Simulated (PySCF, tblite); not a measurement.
# C₂₂H₂₆O₆S: electronic excitations, NMR shifts, part 2 of 2

tblite 0.8.0 and PySCF 2.14.0. Atoms count from 0. The steps go on from the part before.

## Step 4: NMR shifts: GIAO KT2/pcSseg-1

Job settings and geometry (Å):

```
{"job": {"kind": "nmr", "basis": "pcSseg-1", "pop": false, "xc": "KT2"}, "charge": 0, "multiplicity": 1}
C      6.921046    -2.283095     1.211110
C      7.134320    -1.694536    -0.182433
C      8.153732    -0.557878    -0.153166
C      7.565474    -2.779475    -1.168213
O      5.863121    -1.229929    -0.711546
C      5.190417    -0.273121    -0.098480
O      5.524650     0.377321     0.850088
O      4.010100    -0.156659    -0.733454
C      3.125884     0.825420    -0.299951
C      1.857065     0.427056     0.096133
C      0.926880     1.371529     0.482008
C      1.258031     2.719952     0.450246
S      0.119969     3.983922     0.957761
C     -1.468767     3.269544     0.610745
C     -2.503091     3.489967     1.511170
C     -3.754006     2.952958     1.274243
C     -3.965886     2.189287     0.136004
O     -5.226590     1.641639    -0.084801
C     -5.294761     0.297727    -0.154849
O     -4.374403    -0.437763     0.065780
O     -6.531671    -0.021624    -0.482431
C     -6.939300    -1.417772    -0.545572
C     -6.109388    -2.178190    -1.578468
C     -6.812487    -2.051877     0.838470
C     -8.403079    -1.349972    -0.977481
C     -2.944106     1.994598    -0.782757
C     -1.699710     2.546648    -0.552465
C      2.536496     3.113818     0.072188
C      3.474052     2.168257    -0.297338
H      7.849114    -2.715258     1.573562
H      6.599341    -1.509407     1.902936
H      6.159908    -3.059409     1.174239
H      9.117823    -0.946673     0.162101
H      7.840593     0.215218     0.542597
H      8.255778    -0.119983    -1.143620
H      8.505175    -3.218611    -0.847254
H      6.807363    -3.555770    -1.220857
H      7.690596    -2.353887    -2.159973
H      1.610336    -0.622815     0.105720
H     -0.052183     1.055450     0.807158
H     -2.319724     4.068985     2.402418
H     -4.562534     3.109098     1.970211
H     -6.178635    -1.692216    -2.549198
H     -5.066302    -2.217449    -1.277793
H     -6.487058    -3.193188    -1.665413
H     -7.394661    -1.485128     1.561599
H     -5.772933    -2.063994     1.154120
H     -7.180989    -3.073426     0.811505
H     -8.968735    -0.748151    -0.272070
H     -8.827218    -2.348880    -1.015140
H     -8.480606    -0.892384    -1.959655
H     -3.126714     1.412388    -1.672605
H     -0.905473     2.403161    -1.269154
H      2.790078     4.162765     0.068820
H      4.469557     2.466491    -0.585261
```

Level: GIAO KT2/pcSseg-1 NMR shielding, non-relativistic, gas phase.

What it wrote:

```text
start: PBE on a coarse grid of 45568 points
cycle   1  E = -1700.7374891088  dE =  4.614e+00  |g| = 1.784e+00  |ddm| = 7.357e+00
cycle   2  E = -1698.9912910240  dE =  1.746e+00  |g| = 3.462e+00  |ddm| = 3.664e+00
cycle   3  E = -1701.1928370229  dE = -2.202e+00  |g| = 9.394e-01  |ddm| = 2.785e+00
cycle   4  E = -1701.3611377456  dE = -1.683e-01  |g| = 2.272e-01  |ddm| = 8.676e-01
cycle   5  E = -1701.3676986988  dE = -6.561e-03  |g| = 1.141e-01  |ddm| = 2.646e-01
cycle   6  E = -1701.3702565263  dE = -2.558e-03  |g| = 4.604e-02  |ddm| = 1.567e-01
cycle   7  E = -1701.3707757267  dE = -5.192e-04  |g| = 1.757e-02  |ddm| = 6.773e-02
cycle   8  E = -1701.3708515946  dE = -7.587e-05  |g| = 4.599e-03  |ddm| = 2.074e-02
final grid: 416841 points
cycle   9  E = -1728.3365038162  dE = -6.344e-02  |g| = 2.569e-01  |ddm| = 7.933e-01
cycle  10  E = -1728.3140872748  dE =  2.242e-02  |g| = 4.187e-01  |ddm| = 4.996e-01
cycle  11  E = -1728.3458188775  dE = -3.173e-02  |g| = 4.078e-02  |ddm| = 3.703e-01
cycle  12  E = -1728.3460839082  dE = -2.650e-04  |g| = 1.026e-02  |ddm| = 4.629e-02
cycle  13  E = -1728.3461053741  dE = -2.147e-05  |g| = 3.709e-03  |ddm| = 1.438e-02
cycle  14  E = -1728.3461075909  dE = -2.217e-06  |g| = 1.395e-03  |ddm| = 5.514e-03
cycle  15  E = -1728.3461097435  dE = -2.153e-06  |g| = 5.581e-04  |ddm| = 1.798e-03
cycle  16  E = -1728.3461077875  dE =  1.956e-06  |g| = 1.834e-04  |ddm| = 6.931e-04
cycle  17  E = -1728.3461086536  dE = -8.661e-07  |g| = 4.332e-05  |ddm| = 2.962e-04
converged SCF energy = -1728.3461086536

GIAO shielding tensors (ppm)
atom      isotropic    diamagn.    paramagn.     s11        s22        s33       span
  0 C      159.059     249.310     -90.250    138.447    151.363    187.368     48.922
  1 C      101.448     219.924    -118.475     76.029     78.093    150.223     74.194
  2 C      158.684     241.787     -83.103    139.699    149.830    186.523     46.824
  3 C      153.377     246.277     -92.901    135.372    138.852    185.906     50.534
  4 O      127.770     412.010    -284.240     44.679    165.359    173.272    128.593
  5 C       33.532     254.411    -220.879    -47.126     51.063     96.658    143.785
  6 O       37.348     400.310    -362.962    -90.029    -73.350    275.423    365.452
  7 O      112.519     416.986    -304.467     23.311    110.426    203.820    180.509
  8 C       37.457     268.426    -230.968    -40.595     48.408    104.558    145.153
  9 C       67.834     261.712    -193.878    -16.166     58.904    160.765    176.930
 10 C       63.119     263.076    -199.957    -28.026     48.520    168.863    196.889
 11 C       51.290     268.984    -217.694    -24.228     34.168    143.931    168.159
 12 S      396.784    1061.286    -664.502    306.063    332.904    551.383    245.320
 13 C       53.065     268.629    -215.563    -25.056     39.331    144.921    169.977
 14 C       59.752     254.930    -195.178    -33.847     55.019    158.085    191.933
 15 C       68.219     258.282    -190.064    -14.545     57.453    161.749    176.294
 16 C       36.337     274.015    -237.679    -42.991     46.330    105.671    148.662
 17 O      109.674     405.162    -295.488     22.936    103.640    202.445    179.509
 18 C       32.636     266.570    -233.934    -47.477     50.947     94.437    141.914
 19 O       32.704     414.864    -382.160    -92.036    -80.904    271.051    363.087
 20 O      127.576     400.843    -273.266     42.675    166.185    173.870    131.195
 21 C      100.805     236.437    -135.632     75.125     77.141    150.148     75.022
 22 C      158.654     253.426     -94.773    139.530    149.821    186.609     47.079
 23 C      159.129     250.168     -91.040    138.756    151.298    187.331     48.575
 24 C      153.387     244.290     -90.903    135.624    138.464    186.072     50.448
 25 C       63.846     261.394    -197.548    -20.538     50.699    161.375    181.912
 26 C       59.395     260.050    -200.655    -31.792     45.290    164.688    196.480
 27 C       63.292     253.393    -190.101    -27.623     57.469    160.029    187.652
 28 C       65.579     259.319    -193.740    -16.525     49.750    163.512    180.038
 29 H       30.649      27.993       2.655     26.950     28.228     36.769      9.819
 30 H       28.862      31.953      -3.091     24.032     30.074     32.479      8.447
 31 H       30.494      34.682      -4.188     27.340     28.353     35.791      8.451
 32 H       30.596      21.699       8.896     26.872     28.255     36.660      9.788
 33 H       28.443      26.129       2.314     22.947     29.773     32.609      9.662
 34 H       30.397      25.672       4.724     27.532     27.995     35.664      8.132
 35 H       30.541      24.906       5.635     27.120     28.127     36.375      9.254
 36 H       30.058      31.469      -1.411     26.571     28.137     35.465      8.894
 37 H       30.054      28.739       1.316     26.863     27.951     35.350      8.487
 38 H       24.692      42.303     -17.611     20.262     24.385     29.429      9.167
 39 H       24.084      43.295     -19.210     18.036     22.858     31.359     13.323
 40 H       24.157      34.273     -10.116     19.901     24.011     28.559      8.659
 41 H       24.538      31.764      -7.226     20.501     25.252     27.860      7.359
 42 H       30.407      34.901      -4.494     27.421     28.238     35.563      8.142
 43 H       28.444      36.668      -8.224     22.809     29.558     32.966     10.157
 44 H       30.580      33.558      -2.977     26.876     28.395     36.470      9.594
 45 H       30.448      30.371       0.077     27.477     28.007     35.861      8.384
 46 H       28.815      33.928      -5.113     23.702     30.114     32.628      8.925
 47 H       30.622      30.498       0.124     27.122     28.092     36.652      9.531
 48 H       30.028      24.818       5.210     26.512     27.945     35.627      9.115
 49 H       30.501      22.725       7.776     27.060     28.108     36.334      9.274
 50 H       30.038      25.894       4.143     26.616     28.082     35.415      8.798
 51 H       24.612      39.362     -14.751     20.906     23.280     29.649      8.744
 52 H       24.008      38.792     -14.784     19.790     21.556     30.679     10.889
 53 H       24.309      32.932      -8.623     20.012     24.135     28.780      8.768
 54 H       24.502      33.239      -8.738     20.178     24.132     29.196      9.017
```

Wall time 71 s (2 threads of Arm Neoverse N1, shared host); peak memory 1.2 GiB.

Shifts follow as δ = σ(reference) − σ, with reference shieldings (ppm) from runs at the same level and on the same kind of geometry: $^{1}$H TMS 31.62, $^{13}$C TMS 185.6, $^{17}$O H2O 332.3. The references are single molecules in the gas phase, so shifts against H2O, NH3, PH3, H3PO4 or CFCl3 are not on the usual liquid scales and can be off by tens of ppm. Atoms listed in one row are averaged.

```csv
atoms,environment,σ (ppm),δ (ppm)
"C5, C18",carbonate carbon,33.1,152.5
"C8, C16",aromatic carbon bearing oxygen,36.9,148.7
"C11, C13",aromatic carbon bearing sulfur,52.2,133.4
"C10, C14, C26, C27",aromatic CH,61.4,124.2
"C9, C15, C25, C28",aromatic CH,66.4,119.2
"C1, C21",fully substituted sp3 carbon bonded to O,101.1,84.5
"C0, C2, C3, C22, C23, C24",methyl carbon,157.0,28.5
"H39, H40, H52, H53",hydrogen on an aromatic CH,24.14,7.48
"H38, H41, H51, H54",hydrogen on an aromatic CH,24.59,7.04
"H29, H30, H31, H32, H33 and 13 more",hydrogen on a methyl carbon,30.00,1.62
"O6, O19",carbonate carbonyl oxygen,35.0,297.3
"O7, O17",carbonate alkoxy oxygen,111.1,221.2
"O4, O20",carbonate alkoxy oxygen,127.7,204.6
S12,sulfide sulfur,397,–
```

Ring of atoms C8, C9, C10, C11, C27, C28: NICS(0) -8.4, NICS(1) -9.6, NICS(1)zz -22.7 ppm (means of both faces).

## Step 5: Summary of results

The summary covers parts 1 to 2.

| quantity | value |
| --- | --- |
| lowest singlet (CAM-B3LYP/def2-SVP) | 4.73 eV (262 nm), f = 0.173 |
| brightest single state of those computed | state 2, 5.00 eV, f = 0.257 |
| lowest triplet | 3.65 eV |
| vertical ionisation energy (ΔSCF) | 7.51 eV |
| $^{13}$C shifts against TMS (KT2/pcSseg-1, means over atoms taken as alike) | 152.5, 148.7, 133.4, 124.2, 119.2, 84.5, 28.5 ppm |
| $^{1}$H shifts against TMS (KT2/pcSseg-1, means over atoms taken as alike) | 7.48, 7.04, 1.62 ppm |
| $^{17}$O shifts against H2O (KT2/pcSseg-1, means over atoms taken as alike) | 297.3, 221.2, 204.6 ppm |
| shieldings of S (KT2/pcSseg-1) | S12 396.8 ppm |

What this shows: The first singlet state (HOMO→LUMO 0.88) lies at 4.73 eV and is bright; of the 8 states computed, the strongest absorption comes from state 2 at 5.00 eV. The lowest triplet lies 1.08 eV below the lowest singlet. ΔSCF puts the ionisation energy at 7.51 eV, 0.48 eV above −ε(HOMO). At KT2/pcSseg-1: Shielding is most anisotropic at O6, O19 (span 364 ppm, paramagnetic term -373 ppm). NICS(1)zz of -23 ppm above the planar ring from C8 marks a diatropic (aromatic) ring current.
